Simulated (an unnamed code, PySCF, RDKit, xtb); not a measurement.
# Solving Zn2CS, step by step, part 2 of 2

Only the formula Zn2CS is given. Aim: find the structure of lowest free energy at 298.15 K, then its properties.

xtb, the unnamed code and PySCF; isolated molecules.

## Step 13: Frequencies after a tight-binding relaxation (GFN2-xTB)

Input file start.xyz:

```xyz
4
c690
C     -0.499094     0.473965    -1.744459
S     -1.466767     0.857104    -0.556675
Zn     1.037828    -0.910637    -0.906669
Zn    -0.166598    -0.673452     1.413481
```

Started as:

```sh
xtb start.xyz --gfn 2 --ohess tight
```

The log of the run, shortened:

```text
* xtb version 6.7.1
[...]
          :  # basis functions                  22          :
[...]
          :  # electrons                        14          :
[...]
          :  Hamiltonian                  GFN2-xTB          :
[...]
          :  net charge                          0          :
          :  unpaired electrons                  0          :
[...]
   *** convergence criteria satisfied after 18 iterations ***
[...]
   *** GEOMETRY OPTIMIZATION CONVERGED AFTER 8 ITERATIONS ***
[...]
   *** convergence criteria satisfied after 3 iterations ***
[...]
         ::                     SUMMARY                     ::
         :::::::::::::::::::::::::::::::::::::::::::::::::::::
         :: total energy              -6.417601643048 Eh    ::
         :: gradient norm              0.000036790737 Eh/a0 ::
         :: HOMO-LUMO gap              1.448426354860 eV    ::
         ::.................................................::
         :: SCC energy                -6.458694622376 Eh    ::
         :: -> isotropic ES            0.016847048590 Eh    ::
         :: -> anisotropic ES         -0.000627276926 Eh    ::
         :: -> anisotropic XC          0.003414978616 Eh    ::
         :: -> dispersion             -0.003365593622 Eh    ::
         :: repulsion energy           0.041092979328 Eh    ::
         :: add. restraining           0.000000000000 Eh    ::
         :: total charge               0.000000000000 e     ::
         :::::::::::::::::::::::::::::::::::::::::::::::::::::
[...]
         7        2.0000           -0.3412381              -9.2856 (HOMO)
         8                         -0.2880096              -7.8371 (LUMO)
[...]
     #   Z          covCN         q      C6AA      α(0)
     1   6 C        1.737    -0.143    35.397     9.625
Molecule has the following symmetry elements: (sigma)
It seems to be the Cs point group
     2  16 S        1.691    -0.163   147.869    20.470
     3  30 Zn       1.814     0.151   123.563    21.714
     4  30 Zn       1.434     0.155   123.504    21.709
[...]
          | TOTAL ENERGY               -6.417601643044 Eh   |
          | TOTAL ENTHALPY             -6.405926460758 Eh   |
          | TOTAL FREE ENERGY          -6.444631004052 Eh   |
          | GRADIENT NORM               0.000036730184 Eh/α |
[...]
```

## Step 14: Electronic excitations (TD-PBE0/def2-SVPD)

An in-house driver calls PySCF's response routines at TD-PBE0/def2-SVPD; it has no typed input.

The log of the run:

```text
coarse grid: 26376 points
cycle   1  E = -3993.6363729453  dE = -5.009e-01  |g| = 3.908e-01  |ddm| = 2.581e+00
cycle   2  E = -3993.5591871958  dE =  7.719e-02  |g| = 6.620e-01  |ddm| = 1.512e+00
cycle   3  E = -3993.6646755904  dE = -1.055e-01  |g| = 1.213e-01  |ddm| = 1.074e+00
cycle   4  E = -3993.6685747207  dE = -3.899e-03  |g| = 4.834e-02  |ddm| = 1.943e-01
cycle   5  E = -3993.6692083285  dE = -6.336e-04  |g| = 1.830e-02  |ddm| = 7.531e-02
cycle   6  E = -3993.6693271815  dE = -1.189e-04  |g| = 3.033e-03  |ddm| = 3.607e-02
cycle   7  E = -3993.6693309323  dE = -3.751e-06  |g| = 4.846e-04  |ddm| = 6.028e-03
final grid: 49032 points
cycle   8  E = -3993.6693207113  dE = -1.436e-07  |g| = 6.030e-04  |ddm| = 2.199e-03
cycle   9  E = -3993.6693202248  dE =  4.866e-07  |g| = 1.375e-03  |ddm| = 2.905e-03
cycle  10  E = -3993.6693208204  dE = -5.956e-07  |g| = 2.404e-04  |ddm| = 1.818e-03
cycle  11  E = -3993.6693208346  dE = -1.427e-08  |g| = 8.809e-05  |ddm| = 4.604e-04
cycle  12  E = -3993.6693208372  dE = -2.543e-09  |g| = 8.065e-06  |ddm| = 1.569e-04
cycle  13  E = -3993.6693208372  dE = -4.275e-11  |g| = 4.314e-06  |ddm| = 2.373e-05
converged SCF energy = -3993.6693208372

Static polarisability (au): isotropic 122.378, principal 74.621 144.610 147.904

Singlet excitations
state   eV       nm        f      main configurations
  1   1.9200    645.8   0.00102   H->L+1 0.99
  2   3.0541    406.0   0.19122   H->L 0.92
  3   3.2342    383.4   0.00009   H-1->L+1 0.56, H->L+2 0.43
  4   3.2935    376.5   0.00084   H->L+2 0.56, H-1->L+1 0.43
  5   3.4841    355.9   0.02870   H-1->L 0.60, H->L+3 0.38
  6   4.1235    300.7   0.40059   H->L+3 0.45, H-1->L 0.30, H->L+4 0.18
  7   4.5938    269.9   0.12200   H->L+4 0.78, H->L+3 0.09
  8   4.6391    267.3   0.05916   H-1->L+2 0.86, H->L+5 0.10

Triplet excitations (Tamm-Dancoff, eV): 1.3288 1.3987 2.5991
```

The roots found:

```
excited state  energy (eV)  strength
            1        1.920    0.0010
            2        3.054    0.1912
            3        3.234    0.0001
            4        3.293    0.0008
            5        3.484    0.0287
            6        4.123    0.4006
            7        4.594    0.1220
            8        4.639    0.0592
```

## Step 15: NMR shieldings (GIAO PBE0/pcSseg-1)

An in-house driver calls PySCF's response routines at GIAO PBE0/pcSseg-1; it has no typed input.

The log of the run:

```text
coarse grid: 26376 points
cycle   1  E = -3993.8126392040  dE = -5.397e-01  |g| = 1.099e+00  |ddm| = 2.297e+00
cycle   2  E = -3993.5721916320  dE =  2.404e-01  |g| = 1.951e+00  |ddm| = 1.768e+00
cycle   3  E = -3993.9036243568  dE = -3.314e-01  |g| = 1.173e-01  |ddm| = 1.203e+00
cycle   4  E = -3993.8978507949  dE =  5.774e-03  |g| = 1.754e-01  |ddm| = 2.896e-01
cycle   5  E = -3993.9071688382  dE = -9.318e-03  |g| = 1.472e-02  |ddm| = 1.918e-01
cycle   6  E = -3993.9072008690  dE = -3.203e-05  |g| = 8.747e-03  |ddm| = 1.765e-02
cycle   7  E = -3993.9072059365  dE = -5.067e-06  |g| = 1.256e-03  |ddm| = 3.604e-03
final grid: 49032 points
cycle   8  E = -3993.9071770665  dE =  2.298e-07  |g| = 1.909e-03  |ddm| = 3.959e-03
cycle   9  E = -3993.9071735898  dE =  3.477e-06  |g| = 4.376e-03  |ddm| = 7.880e-03
cycle  10  E = -3993.9071778184  dE = -4.229e-06  |g| = 5.910e-04  |ddm| = 5.324e-03
cycle  11  E = -3993.9071778948  dE = -7.636e-08  |g| = 2.252e-04  |ddm| = 6.726e-04
cycle  12  E = -3993.9071779079  dE = -1.313e-08  |g| = 2.091e-05  |ddm| = 2.364e-04
cycle  13  E = -3993.9071779079  dE = -1.000e-11  |g| = 1.437e-05  |ddm| = 4.338e-05
converged SCF energy = -3993.9071779079

GIAO shielding tensors (ppm)
atom      isotropic    diamagn.    paramagn.     s11        s22        s33       span
  0 C     -264.127     256.269    -520.396   -659.665   -179.068     46.352    706.018
  1 S     -157.256    1057.328   -1214.584   -767.310    -44.460    340.002   1107.311
  2 Zn    2207.068    2521.961    -314.893   1985.689   2266.095   2369.421    383.732
  3 Zn    2360.665    2521.412    -160.747   2117.395   2362.548   2602.052    484.657
```

Isotropic shieldings (absolute, not shifts):

```
atoms  shielding (ppm)
   C1           -264.1
   S2           -157.3
  Zn3           2207.1
  Zn4           2360.7
```

## Step 16: The cation at the same geometry (PBE0/def2-TZVPD)

Input file input.yaml:

```yaml
crystal:
  periodic: [false, false, false]
  atoms:
    - {symbol: C, position_ang: [-0.499094, 0.473965, -1.744459]}
    - {symbol: S, position_ang: [-1.466767, 0.857104, -0.556675]}
    - {symbol: Zn, position_ang: [1.037828, -0.910637, -0.906669]}
    - {symbol: Zn, position_ang: [-0.166598, -0.673452, 1.413481]}
basis:
  gaussian:
    orbitals: def2-TZVPD
total_charge: 1
magnetization:
  spin_polarized: true
  initial_magnetization: 1
hamiltonian:
  xc: pbe0
```

Started as:

```sh
dft run input.yaml --threads 2 --pin off --max-ram 4350MiB --events-out events.jsonl --progress --plain --runs-dir runs
```

The log of the run:

```text
Warning: RAYON_NUM_THREADS=2 ignored (pool sized by the plan → 2); use --threads N
[... 2 set-up lines as earlier in the session ...]
  parameter a = 0.25
  parameter kappa = 0.804
  parameter beta = 0.06672455060314922
  exchange = (1 - a)*pbe_x(kappa = kappa, mu = beta*pi^2/3) + a*exact_x
  correlation = pbe_c(beta = beta)
1563 factors; their error is unknown
mean field evaluation 1: about -108634.6108 eV, gradient 8.1e1 eV
mean field evaluation 2: about -108269.6954 eV, gradient 1.7e2 eV
mean field evaluation 4: about -108666.5142 eV, gradient 6.0e1 eV
mean field evaluation 8: about -108684.1851 eV, gradient 1.3e0 eV
mean field evaluation 16: about -108684.4249 eV, gradient 2.0e-2 eV
mean field -108684.42496358 eV, -3994.0789484623 hartree, gradient 4.9e-5 eV, S^2 0.775626; 0 other end points of the search recorded, 0 dependent functions left out
reference -108684.42499634 eV, -3994.0789496663 hartree; 41, 40 occupied and 144, 145 virtual orbitals, 1563 factors
Total energy: -108684.42499634 eV, -3994.0789496663 hartree
```

Wall time 7.5 s (2 threads of Intel Xeon 6975P-C (Granite Rapids), shared host); peak memory 0.88 GiB.

Difference from the parent: 7.43 eV.

## Step 17: The anion at the same geometry (PBE0/def2-TZVPD)

Input file input.yaml:

```yaml
crystal:
  periodic: [false, false, false]
  atoms:
    - symbol: C
      position_ang: [-0.499094, 0.473965, -1.744459]
    - symbol: S
      position_ang: [-1.466767, 0.857104, -0.556675]
    - symbol: Zn
      position_ang: [1.037828, -0.910637, -0.906669]
    - symbol: Zn
      position_ang: [-0.166598, -0.673452, 1.413481]
basis:
  gaussian: {orbitals: def2-TZVPD}
total_charge: -1
magnetization: {spin_polarized: true, initial_magnetization: 1}
hamiltonian: {xc: {name: PBE0}}
scf: {lower_state_search: off}
```

Started as:

```sh
dft run input.yaml --threads 2 --pin off --max-ram 4350MiB --events-out events.jsonl --progress --plain --runs-dir runs
```

The log of the run, shortened:

```text
Warning: RAYON_NUM_THREADS=2 ignored (pool sized by the plan → 2); use --threads N
[... 2 set-up lines as earlier in the session ...]
[...]
1563 factors; their error is unknown
[...]
mean field -108692.79089939 eV, -3994.3863909330 hartree, gradient 2.1e-6 eV, S^2 0.762499; 0 other end points of the search recorded, 0 dependent functions left out
reference -108692.79093833 eV, -3994.3863923639 hartree; 42, 41 occupied and 143, 144 virtual orbitals, 1563 factors
Total energy: -108692.79093833 eV, -3994.3863923639 hartree
Checks for a lower state left out: stability, starts, cluster_reference, orbital_swaps, neighbouring_geometries, increment
```

It took 11 s on 2 threads of Intel Xeon 6975P-C (Granite Rapids), shared host; peak memory 0.9 GiB.

Parent less the species with the added electron: 0.94 eV.

## Step 18: The triplet at the same geometry (PBE0/def2-TZVPD)

input.yaml, as its differences from that of step 17:

```diff
@@ -13,5 +13,4 @@
   gaussian: {orbitals: def2-TZVPD}
-total_charge: -1
-magnetization: {spin_polarized: true, initial_magnetization: 1}
-hamiltonian: {xc: {name: PBE0}}
-scf: {lower_state_search: off}
+total_charge: 0
+magnetization: {spin_polarized: true, initial_magnetization: 2}
+hamiltonian: {xc: pbe0}
```

Started as:

```sh
dft run input.yaml --threads 2 --pin off --max-ram 4350MiB --events-out events.jsonl --progress --plain --runs-dir runs
```

The log of the run, shortened:

```text
Warning: RAYON_NUM_THREADS=2 ignored (pool sized by the plan → 2); use --threads N
[... 7 set-up lines as earlier in the session ...]
1563 factors; their error is unknown
mean field evaluation 1: about -108677.1512 eV, gradient 5.0e1 eV
mean field evaluation 2: about -108561.9973 eV, gradient 1.2e2 eV
mean field evaluation 4: about -108688.8310 eV, gradient 1.9e1 eV
mean field evaluation 8: about -108690.0974 eV, gradient 7.0e-1 eV
mean field evaluation 16: about -108690.3322 eV, gradient 1.5e-2 eV
mean field evaluation 32: about -108690.3434 eV, gradient 4.4e-1 eV
mean field -108690.46616421 eV, -3994.3009584907 hartree, gradient 2.2e-6 eV, S^2 2.031039; 5 other end points of the search recorded, 0 dependent functions left out
reference -108690.46620573 eV, -3994.3009600164 hartree; 42, 40 occupied and 143, 145 virtual orbitals, 1563 factors
Total energy: -108690.46620573 eV, -3994.3009600164 hartree
```

Run time: 32 s. Hardware: 2 threads of Intel Xeon 6975P-C (Granite Rapids), shared host; peak memory 1.2 GiB.

It lies 1.39 eV above the singlet.

## Step 19: Results

The summary covers parts 1 to 2.

```
                                                       quantity                                                                   value
                                         lowest structure found                                           [S][C][Zn][Zn] ‡, singlet, Cs
                                                  next finalist                      S=[C]1[Zn][Zn]1, singlet, 0.8 kcal/mol higher in G
                      share at equilibrium, among the finalists                                                                  78.4 %
                                                         funnel  11 starts, 4 minima at GFN2-xTB, 6 screening runs, 3 relaxed, 2 ranked
harmonic wavenumbers, lowest and highest (PBE0-D3(BJ)/def2-SVP)                                                       109 and 1151 cm⁻¹
                            rotational constants, same geometry                                           0.08024, 0.0684, 0.03692 cm⁻¹
                                dipole moment (PBE0/def2-TZVPD)                                                                  1.54 D
                                  HOMO energy (PBE0/def2-TZVPD)                                                                -5.71 eV
                                  LUMO energy (PBE0/def2-TZVPD)                                                                -2.36 eV
                                HOMO–LUMO gap (PBE0/def2-TZVPD)                                                                 3.35 eV
                          lowest excitation (TD-PBE0/def2-SVPD)                                                     1.92 eV (f = 0.001)
                   strongest of the states computed, same level                                                     4.12 eV (f = 0.401)
            lowest triplet excitation, same level, Tamm-Dancoff                                                                 1.33 eV
                                     vertical ionisation energy                                                                 7.43 eV
                                     vertical electron affinity                                                                 0.94 eV
                                  vertical triplet less singlet                                                                +1.39 eV
```

**Reading.** The search ends on `[S][C][Zn][Zn]` ‡. It came from a random start; the drawn patterns missed it. Its margin of 0.8 kcal/mol is inside the likely error of CCSD(T)/def2-TZVP with harmonic terms (about 2 kcal/mol), so the order of the first two is not settled. The search is not exhaustive (a finite list of starts, one conformer a finalist), so a lower isomer can't be ruled out.

‡ marks the bonded skeleton alone, with all bonds drawn single: no Lewis structure was assigned that passes a check against the bond lengths.
